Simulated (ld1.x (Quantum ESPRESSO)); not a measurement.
# A PAW potential for Pt, from input to tests, part 2 of 2

Do these settings give a usable potential? It is generated, then checked for transferability, scattering, ghosts and hardness.

ld1.x (Quantum ESPRESSO) 7.5; PBE, scalar-relativistic. Earlier steps stand in the parts before.

## Step 3: Configuration tests

File Pt.test.in:

```
 &input
   title='Pt', zed=78., rel=1, dft='PBE', iswitch=2,
   config='[Xe] 4f14 5d9 6s1 6p0'
 /
 &test
   file_pseudo='Pt.UPF', nconf=8,
   configts(1)='4f14 5s2 5p6 5d9 6s1 6p0',
   configts(2)='4f14 5s2 5p6 5d9 6s0 6p0',
   configts(3)='4f14 5s2 5p6 5d8 6s0 6p0',
   configts(4)='4f14 5s2 5p6 5d7 6s0 6p0',
   configts(5)='4f14 5s2 5p6 5d8 6s1 6p1',
   configts(6)='4f14 5s2 5p6 5d9 6s0 6p1',
   configts(7)='4f13 5s2 5p6 5d10 6s1 6p0',
   configts(8)='4f14 5s2 5p6 5d9.5 6s0.5 6p0'
 /
```

Started as:

```
$ ld1.x < Pt.test.in > Pt.test.out
```

Pt.test.out, the pseudopotential blocks:

```text
     ---------------------- Testing the pseudopotential ----------------------

     Pt
     scalar relativistic calculation

     atomic number is 78.00   valence charge is 32.00
     dft =SLA  PW   PBX  PBC   lsd =0 sic =0 latt =0  beta=0.20 tr2=1.0E-14
     mesh =1277 r(mesh) =  98.81913 xmin = -7.00 dx = 0.01250

     n l     nl             e AE (Ry)        e PS (Ry)    De AE-PS (Ry)
     4 3     4F   1(14.00)       -5.15060       -5.15057       -0.00003
     1 0     5S   1( 2.00)       -7.48353       -7.48350       -0.00003
     2 1     5P   1( 6.00)       -4.11726       -4.11725       -0.00001
     3 2     5D   1( 9.00)       -0.45135       -0.45135       -0.00000
     2 0     6S   1( 1.00)       -0.41593       -0.41592       -0.00001
     3 1     6P   1( 0.00)       -0.06177       -0.06177        0.00000

     eps = 1.9E-15  iter = 13

     Etot =  -36827.040744 Ry,  -18413.520372 Ha, -501057.414987 eV
     Etotps = -1674.342278 Ry,    -837.171139 Ha,  -22780.587215 eV

     Ekin =    1738.036975 Ry,     869.018487 Ha,   23647.197712 eV
     Encl =   -3679.599603 Ry,   -1839.799802 Ha,  -50063.503021 eV
     Ehrt =     975.585391 Ry,     487.792696 Ha,   13273.515445 eV
     Ecxc =    -708.365040 Ry,    -354.182520 Ha,   -9637.797351 eV
     (Ecc =    -132.080335 Ry,     -66.040168 Ha,   -1797.044510 eV)

     ---------------------- End of pseudopotential test ----------------------

     ---------------------- Testing the pseudopotential ----------------------

     Pt
     [...]
     n l     nl             e AE (Ry)        e PS (Ry)    De AE-PS (Ry)
     4 3     4F   1(14.00)       -5.75245       -5.75315        0.00070
     1 0     5S   1( 2.00)       -8.08868       -8.08875        0.00007
     2 1     5P   1( 6.00)       -4.72626       -4.72630        0.00004
     3 2     5D   1( 9.00)       -1.05131       -1.05132        0.00000
     2 0     6S   1( 0.00)       -0.94666       -0.94655       -0.00011
     3 1     6P   1( 0.00)       -0.48931       -0.48929       -0.00002

     eps = 2.7E-15  iter = 18

     Etot =  -36826.365005 Ry,  -18413.182502 Ha, -501048.221088 eV
     Etotps = -1673.666314 Ry,    -836.833157 Ha,  -22771.390262 eV
     dEtot_ae =       0.675739 Ry
     dEtot_ps =       0.675964 Ry,   Delta E=      -0.000224 Ry

     [...]
     ---------------------- End of pseudopotential test ----------------------

     ---------------------- Testing the pseudopotential ----------------------

     Pt
     [...]
     n l     nl             e AE (Ry)        e PS (Ry)    De AE-PS (Ry)
     4 3     4F   1(14.00)       -6.69553       -6.69651        0.00098
     1 0     5S   1( 2.00)       -9.02316       -9.02323        0.00007
     2 1     5P   1( 6.00)       -5.64791       -5.64792        0.00001
     3 2     5D   1( 8.00)       -1.90197       -1.90198        0.00001
     2 0     6S   1( 0.00)       -1.62679       -1.62666       -0.00012
     3 1     6P   1( 0.00)       -1.05468       -1.05466       -0.00002

     eps = 1.9E-16  iter = 17

     Etot =  -36824.897554 Ry,  -18412.448777 Ha, -501028.255408 eV
     Etotps = -1672.198672 Ry,    -836.099336 Ha,  -22751.421973 eV
     dEtot_ae =       2.143190 Ry
     dEtot_ps =       2.143606 Ry,   Delta E=      -0.000416 Ry

     [...]
     ---------------------- End of pseudopotential test ----------------------

     ---------------------- Testing the pseudopotential ----------------------

     Pt
     [...]
     n l     nl             e AE (Ry)        e PS (Ry)    De AE-PS (Ry)
     4 3     4F   1(14.00)       -7.76201       -7.76336        0.00135
     1 0     5S   1( 2.00)      -10.07200      -10.07205        0.00005
     2 1     5P   1( 6.00)       -6.67718       -6.67714       -0.00004
     3 2     5D   1( 7.00)       -2.84915       -2.84918        0.00002
     2 0     6S   1( 0.00)       -2.37844       -2.37816       -0.00028
     3 1     6P   1( 0.00)       -1.70109       -1.70121        0.00011

     eps = 2.1E-15  iter = 17

     Etot =  -36822.529665 Ry,  -18411.264833 Ha, -500996.038641 eV
     Etotps = -1669.830291 Ry,    -834.915145 Ha,  -22719.198502 eV
     dEtot_ae =       4.511078 Ry
     dEtot_ps =       4.511987 Ry,   Delta E=      -0.000909 Ry

     [...]
     ---------------------- End of pseudopotential test ----------------------

     ---------------------- Testing the pseudopotential ----------------------

     Pt
     [...]
     n l     nl             e AE (Ry)        e PS (Ry)    De AE-PS (Ry)
     4 3     4F   1(14.00)       -5.50730       -5.50782        0.00052
     1 0     5S   1( 2.00)       -7.83386       -7.83387        0.00001
     2 1     5P   1( 6.00)       -4.45626       -4.45627        0.00001
     3 2     5D   1( 8.00)       -0.73195       -0.73200        0.00004
     2 0     6S   1( 1.00)       -0.58012       -0.58009       -0.00003
     3 1     6P   1( 1.00)       -0.15448       -0.15448        0.00000

     eps = 6.3E-16  iter = 18

     Etot =  -36826.558010 Ry,  -18413.279005 Ha, -501050.847065 eV
     Etotps = -1673.859671 Ry,    -836.929835 Ha,  -22774.021013 eV
     dEtot_ae =       0.482733 Ry
     dEtot_ps =       0.482607 Ry,   Delta E=       0.000126 Ry

     [...]
     ---------------------- End of pseudopotential test ----------------------

     ---------------------- Testing the pseudopotential ----------------------

     Pt
     [...]
     n l     nl             e AE (Ry)        e PS (Ry)    De AE-PS (Ry)
     4 3     4F   1(14.00)       -5.29917       -5.30033        0.00116
     1 0     5S   1( 2.00)       -7.63424       -7.63437        0.00013
     2 1     5P   1( 6.00)       -4.26994       -4.26999        0.00006
     3 2     5D   1( 9.00)       -0.59640       -0.59644        0.00004
     2 0     6S   1( 0.00)       -0.52392       -0.52385       -0.00008
     3 1     6P   1( 1.00)       -0.13489       -0.13489       -0.00000

     eps = 8.6E-16  iter = 27

     Etot =  -36826.669673 Ry,  -18413.334837 Ha, -501052.366316 eV
     Etotps = -1673.971099 Ry,    -836.985550 Ha,  -22775.537074 eV
     dEtot_ae =       0.371070 Ry
     dEtot_ps =       0.371178 Ry,   Delta E=      -0.000108 Ry

     [...]
     ---------------------- End of pseudopotential test ----------------------
```

2 tests gave no usable energy difference (4f13 5s2 5p6 5d10 6s1 6p0; 4f14 5s2 5p6 5d9.5 6s0.5 6p0); the test run stopped with "negative rho".

Energies count from the reference configuration 4f14 5s2 5p6 5d9 6s1 6p0; the error is all-electron less pseudo.

```csv
valence configuration,charge,ΔE all-electron (eV),error AE − PS (meV)
4f14 5s2 5p6 5d9 6s0 6p0,+1,9.194,-3.0
4f14 5s2 5p6 5d8 6s0 6p0,+2,29.160,-5.7
4f14 5s2 5p6 5d7 6s0 6p0,+3,61.376,-12
4f14 5s2 5p6 5d8 6s1 6p1,0,6.568,+1.7
4f14 5s2 5p6 5d9 6s0 6p1,0,5.049,-1.5
```

## Step 4: Does it scatter like the atom?

Taken from the files of the generation run. The phase is arctan(r·u′/u) with u = r·R, unwrapped, with energies in Ry. A pole is an energy at which the radial function vanishes at the test radius. The pseudo phase is shifted by a multiple of π to meet the all-electron one at the reference energy. Levels narrower than the energy grid can be missing from the poles. Left out: p, where the overlap operator is not positive , so their phases aren't trusted. The last column is the largest difference on the grid between −1 and +1 Ry.

```tsv
channel	radius (bohr)	reference (Ry)	poles AE	poles PS	window around the reference with phases within 0.05 rad (Ry)	largest difference near zero (rad)
s	1.84	-0.42	-7.22	-7.21	the whole range	0.009
d	1.84	-0.45	1.55	1.55	the whole range	0.000
f	1.84	-5.15	-5.12	-5.12	the whole range	0.000
```

Phases (rad) along the scan:

| E (Ry) | s AE | s PS | f AE | f PS |
| --- | --- | --- | --- | --- |
| -9.00 | 1.302 | 1.309 | 1.403 | 1.403 |
| -8.52 | 1.247 | 1.255 | 1.399 | 1.399 |
| -8.04 | 1.055 | 1.067 | 1.395 | 1.395 |
| -7.56 | -1.177 | -1.176 | 1.390 | 1.390 |
| -7.08 | -1.617 | -1.616 | 1.384 | 1.384 |
| -6.60 | -1.696 | -1.694 | 1.378 | 1.378 |
| -6.12 | -1.734 | -1.732 | 1.370 | 1.370 |
| -5.64 | -1.760 | -1.757 | 1.357 | 1.357 |
| -5.16 | -1.781 | -1.779 | -0.902 | -0.900 |
| -4.68 | -1.801 | -1.799 | -1.771 | -1.771 |
| -4.20 | -1.822 | -1.820 | -1.786 | -1.786 |
| -3.72 | -1.844 | -1.842 | -1.798 | -1.798 |
| -3.24 | -1.869 | -1.867 | -1.810 | -1.810 |
| -2.76 | -1.898 | -1.897 | -1.823 | -1.823 |
| -2.28 | -1.934 | -1.932 | -1.837 | -1.837 |
| -1.80 | -1.978 | -1.977 | -1.854 | -1.854 |
| -1.32 | -2.036 | -2.035 | -1.873 | -1.873 |
| -0.84 | -2.115 | -2.114 | -1.897 | -1.897 |
| -0.36 | -2.228 | -2.228 | -1.927 | -1.927 |
| 0.12 | -2.399 | -2.398 | -1.965 | -1.965 |
| 0.60 | -2.669 | -2.665 | -2.015 | -2.015 |
| 1.08 | -3.071 | -3.058 | -2.084 | -2.084 |
| 1.56 | -3.532 | -3.508 | -2.187 | -2.187 |
| 2.04 | -3.898 | -3.871 | -2.351 | -2.351 |
| 2.52 | -4.136 | -4.111 | -2.632 | -2.632 |
| 3.00 | -4.288 | -4.265 | -3.102 | -3.103 |
| 3.48 | -4.390 | -4.368 | -3.659 | -3.661 |
| 3.96 | -4.462 | -4.441 | -4.059 | -4.060 |
| 4.44 | -4.516 | -4.495 | -4.290 | -4.292 |
| 4.92 | -4.557 | -4.537 | -4.429 | -4.431 |

## Step 5: Cutoff and ghost test in a Bessel basis

This step uses the generator's waves and projectors in a separate script. Basis: spherical Bessel functions vanishing at 20 bohr, q² up to the cutoff; potential fixed at the reference.

No cutoffs are read. The overlap operator is not positive in p (lowest eigenvalue -0.007), so the test is not defined there. Ghost test: ghost state, bound below the all-electron valence or empty levels of the same l: s at -160.5 eV (p not tested).

## Step 6: Summary of results

What follows sums up all 2 parts.

| quantity | value |
| --- | --- |
| cutoffs | not determined |
| bound ghosts | s at -160.50 eV |
| largest test error (AE − PS) | -12 meV, for 4f14 5s2 5p6 5d7 6s0 6p0 (2 tests unsolved) |
| largest phase difference near zero energy, channels read | 0.009 rad |
| lowest eigenvalue of the overlap (Bessel basis) | -0.007 (p) |
| density cutoff estimated by the generator | 1023 Ry |

In words: It has a bound ghost (s), a state that the atom doesn't have, and that rules the file out. The overlap operator is not positive definite in p, so a plane-wave run would break down once the basis is large enough. The worst unpolarised test, 4f14 5s2 5p6 5d7 6s0 6p0, is off by 12 meV on 61.4 eV; by total energies transferability rates as good where solved. Atomic tests can pass in spite of a ghost, since they solve only for the levels asked. The test run broke off, so later configurations gave nothing; the verdict rests on few tests. No cutoffs are read. Near zero energy the phases of the channels with partial waves that could be evaluated agree within 0.009 rad. All of this concerns the isolated atom, not yet a solid.

Time and hardware: the run behind this took 3.5 s (wall time) on one thread of Intel Xeon Platinum 8488C. The machine was shared, so the time is rough.
